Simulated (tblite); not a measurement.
**One shape, several levels: CuNH3F (SMILES [NH3]->[Cu][F])**

Aim: a comparison of 3 runs (GFN1-xTB, IPEA1-xTB, GFN2-xTB) of CuNH3F. 

The calculation is run with tblite 0.8.0.

22 further runs of the same task are left out: 22 set aside as unsound or not needed.

## Step 1: The system as given

CuNH3F: 6 atoms, total charge 0, spin state singlet. SMILES: `[NH3]->[Cu][F]`. One bond was lengthened or shortened from a relaxed shape.

Bond lengths: Cu1–N2 1.895 Å, Cu1–F6 1.950 Å, N2–H3 1.016 Å, N2–H4 1.016 Å, N2–H5 1.016 Å. Angles: N2–Cu1–F6 179.3°, Cu1–N2–H3 109.2°, Cu1–N2–H4 108.4°, Cu1–N2–H5 109.0°, H3–N2–H4 110.0°, H3–N2–H5 110.0°, H4–N2–H5 110.1°.

## Step 2: Energy and forces at GFN1-xTB (run 1)

job.py reads:

```python
import json
import numpy as np
from ase import Atoms
from ase.units import Bohr
from tblite.ase import TBLite
from ase.units import kcal, mol as mol_
from ase.units import Debye

molecule = Atoms(["Cu", "N", "H", "H", "H", "F"], positions=Bohr * np.array([
    [-0.026932, 0.012899, -1.682718],
    [0.000431, -0.001784, 1.897633],
    [-0.769481, 1.634492, 2.540555],
    [1.820804, -0.148332, 2.490591],
    [-1.021155, -1.501414, 2.525759],
    [-0.012850, 0.007597, -5.368410],
]))
start = molecule.get_positions()

molecule.calc = TBLite(method="GFN1-xTB", charge=0, accuracy=0.1, verbosity=0)
print(f"E: {molecule.get_potential_energy() / (kcal / mol_):.6f} kcal/mol")
print(f"Dipole: {np.linalg.norm(molecule.get_dipole_moment()) / Debye:.4f} D")
for a, q in zip(molecule, molecule.get_charges()):
    print(f"{a.symbol}{a.index + 1} {q:+.4f}")
print("Forces (eV/angstrom):")
for a, F in zip(molecule, molecule.get_forces()):
    print(f"{a.symbol:<2} {F[0]:11.6f} {F[1]:11.6f} {F[2]:11.6f}")
json.dump(dict(energy=molecule.get_potential_energy(), forces=molecule.get_forces().tolist(), dipole=molecule.get_dipole_moment().tolist(), charges=molecule.get_charges().tolist(),
               symbols=molecule.get_chemical_symbols(), start=start.tolist(), final=molecule.positions.tolist()), open("results.json", "w"))
```

Started as:

```sh
$ python job.py
```

Standard output:

```text
E: -9090.471233 kcal/mol
Dipole: 10.1063 D
Cu1 +0.2779
N2 -0.4540
H3 +0.2253
H4 +0.2253
H5 +0.2253
F6 -0.4997
Forces (eV/angstrom):
Cu    0.000329    0.000065   -3.302554
N     0.008565   -0.011204    0.788711
H     0.214904   -0.454271    0.155082
H    -0.515025    0.033836    0.171270
H     0.301577    0.427290    0.156159
F    -0.010350    0.004283    2.031330
```

Run time: 0.23 s. Hardware: 1 thread of Intel Xeon at 2.70GHz, shared host.

## Step 3: Energy and forces at IPEA1-xTB (run 2)

molecule.xyz reads:

```xyz
6

Cu    -0.014252     0.006826    -0.890456
N      0.000228    -0.000944     1.004184
H     -0.407192     0.864936     1.344404
H      0.963528    -0.078494     1.317964
H     -0.540372    -0.794514     1.336574
F     -0.006800     0.004020    -2.840840
```

job.py reads:

```python
"""IPEA1-xTB energy and gradient with ASE"""
import json
import numpy as np
from ase.io import read
from tblite.ase import TBLite
from ase.units import Hartree
from ase.units import Debye

molecule = read("molecule.xyz")
start = molecule.get_positions()

molecule.calc = TBLite(method="IPEA1-xTB", accuracy=0.1, spin_polarization=1.0)
print(f"E: {molecule.get_potential_energy() / Hartree:.6f} Eh")
print(f"Dipole: {np.linalg.norm(molecule.get_dipole_moment()) / Debye:.4f} D")
print("Charges:", np.round(molecule.get_charges(), 4))
print("Forces (eV/angstrom):")
for a, F in zip(molecule, molecule.get_forces()):
    print(f"{a.symbol:<2} {F[0]:11.6f} {F[1]:11.6f} {F[2]:11.6f}")
json.dump(dict(energy=molecule.get_potential_energy(), forces=molecule.get_forces().tolist(), dipole=molecule.get_dipole_moment().tolist(), charges=molecule.get_charges().tolist(),
               symbols=molecule.get_chemical_symbols(), start=start.tolist(), final=molecule.positions.tolist()), open("results.json", "w"))
```

Started as:

```sh
$ python job.py
```

Standard output:

```text
------------------------------------------------------------
  cycle        total energy    energy error   density error
------------------------------------------------------------
      1     -15.25610970718  -1.5336755E+01   4.3184660E-01
      2     -15.42383321762  -1.6772351E-01   2.1819219E-01
      3     -15.42566544235  -1.8322247E-03   9.7558930E-02
      4     -15.43468034962  -9.0149073E-03   2.0036773E-02
      5     -15.43625404884  -1.5736992E-03   5.1287543E-03
      6     -15.43634754022  -9.3491373E-05   5.7014721E-04
      7     -15.43634768171  -1.4149553E-07   1.1925995E-04
      8     -15.43634769613  -1.4411320E-08   3.5025457E-05
      9     -15.43634769907  -2.9419382E-09   3.9550847E-07
------------------------------------------------------------

 total:                                   0.008 sec
E: -15.436348 Eh
Dipole: 9.8861 D
Charges: [ 0.2683 -0.2991  0.1664  0.1663  0.1664 -0.4683]
Forces (eV/angstrom):
Cu    0.005169   -0.003639   -3.292439
N    -0.015171   -0.004901   -0.537717
H     0.113644   -0.230648    0.703769
H    -0.259095    0.010463    0.714368
H     0.169572    0.222270    0.700787
F    -0.014119    0.006454    1.711233
```

Wall time 1.4 s (1 thread of Intel Xeon at 2.70GHz, shared host).

## Step 4: Energy and forces at GFN2-xTB (run 3)

job.py reads:

```python
import json
import numpy as np
from tblite.interface import Calculator

symbols = ["Cu", "N", "H", "H", "H", "F"]
numbers = np.array([29, 7, 1, 1, 1, 9])
positions = np.array([  # bohr
    [-0.026932, 0.012899, -1.682718],
    [0.000431, -0.001784, 1.897633],
    [-0.769481, 1.634492, 2.540555],
    [1.820804, -0.148332, 2.490591],
    [-1.021155, -1.501414, 2.525759],
    [-0.012850, 0.007597, -5.368410],
])

calc = Calculator("GFN2-xTB", numbers, positions, charge=0, uhf=0)
calc.set("verbosity", 0)
calc.set("accuracy", 0.1)
sp = calc.singlepoint()

print(f"E(total): {sp.get('energy') * 627.5095:.8f} kcal/mol")
eps = np.atleast_2d(sp.get("orbital-energies")) * 27.211386
occ = np.atleast_2d(sp.get("orbital-occupations"))
filled = occ.sum(axis=0) if eps.shape[0] == 1 else occ[0]
homo = np.nonzero(filled > 0.5)[0].max()
print(f"HOMO {eps[0, homo]:.4f} eV")
if homo + 1 < eps.shape[1]:
    print(f"LUMO {eps[0, homo + 1]:.4f} eV, gap {eps[0, homo + 1] - eps[0, homo]:.4f} eV")
mu = sp.get("dipole") * 2.541746
print(f"dipole: {np.linalg.norm(mu):.4f} D, components " + " ".join(f"{c:.4f}" for c in mu))
q = sp.get("charges")
g = sp.get("gradient")
print("atom     charge      dE/dx        dE/dy        dE/dz   (Eh/bohr)")
for i, s in enumerate(symbols):
    print(f"{s:<2}{i + 1:<3} {q[i]:9.4f} {g[i, 0]:12.7f} {g[i, 1]:12.7f} {g[i, 2]:12.7f}")
print(f"gradient norm {np.linalg.norm(g):.6f} Eh/bohr")
out = {k: np.asarray(sp.get(k)).tolist() for k in ("energy", "gradient", "charges", "dipole", "orbital-energies", "orbital-occupations")}
out.update(symbols=symbols, positions=(positions * 0.529177210903).tolist())
json.dump(out, open("results.json", "w"))
```

Started as:

```sh
$ python job.py
```

Standard output:

```text
E(total): -8222.03297674 kcal/mol
HOMO -9.1122 eV
LUMO -2.2242 eV, gap 6.8880 eV
dipole: 10.3682 D, components 0.0219 -0.0104 10.3682
atom     charge      dE/dx        dE/dy        dE/dz   (Eh/bohr)
Cu1      0.2093   -0.0001421    0.0000881    0.0556610
N 2     -0.3060   -0.0001681    0.0002088   -0.0088167
H 3      0.2067    0.0003935   -0.0007289   -0.0010133
H 4      0.2068   -0.0004844    0.0001590   -0.0010522
H 5      0.2067    0.0001660    0.0003755   -0.0009262
F 6     -0.5235    0.0002351   -0.0001025   -0.0438527
gradient norm 0.071437 Eh/bohr
```

Wall time 0.23 s (1 thread of Intel Xeon at 2.70GHz, shared host).

## Step 5: The series

```csv
run,level,spin polarization,energy (Eh),dipole moment (D),largest force (eV/Å),wall time
1,GFN1-xTB,–,-14.486588,10.11,3.303,0.23 s
2,IPEA1-xTB,1,-15.436348,9.89,3.292,1.4 s
3,GFN2-xTB,–,-13.102643,10.37,2.862,0.23 s
```

## Step 6: Results

| quantity | value |
| --- | --- |
| run 3: total energy | -13.10264 Eh |
| run 3: dipole moment | 10.37 D |
| run 3: HOMO energy | -9.11 eV |
| run 3: LUMO energy | -2.22 eV |
| run 3: HOMO–LUMO gap | 6.89 eV |
| run 3: largest force on an atom | 2.862 eV/Å |

What this shows: The dipole moment (its size) runs from 9.89 D (IPEA1-xTB) to 10.37 D (GFN2-xTB). Force-field and semi-empirical energies have zeros of their own, so their totals don't compare. All runs together took 1.8 s, the longest 1.4 s.
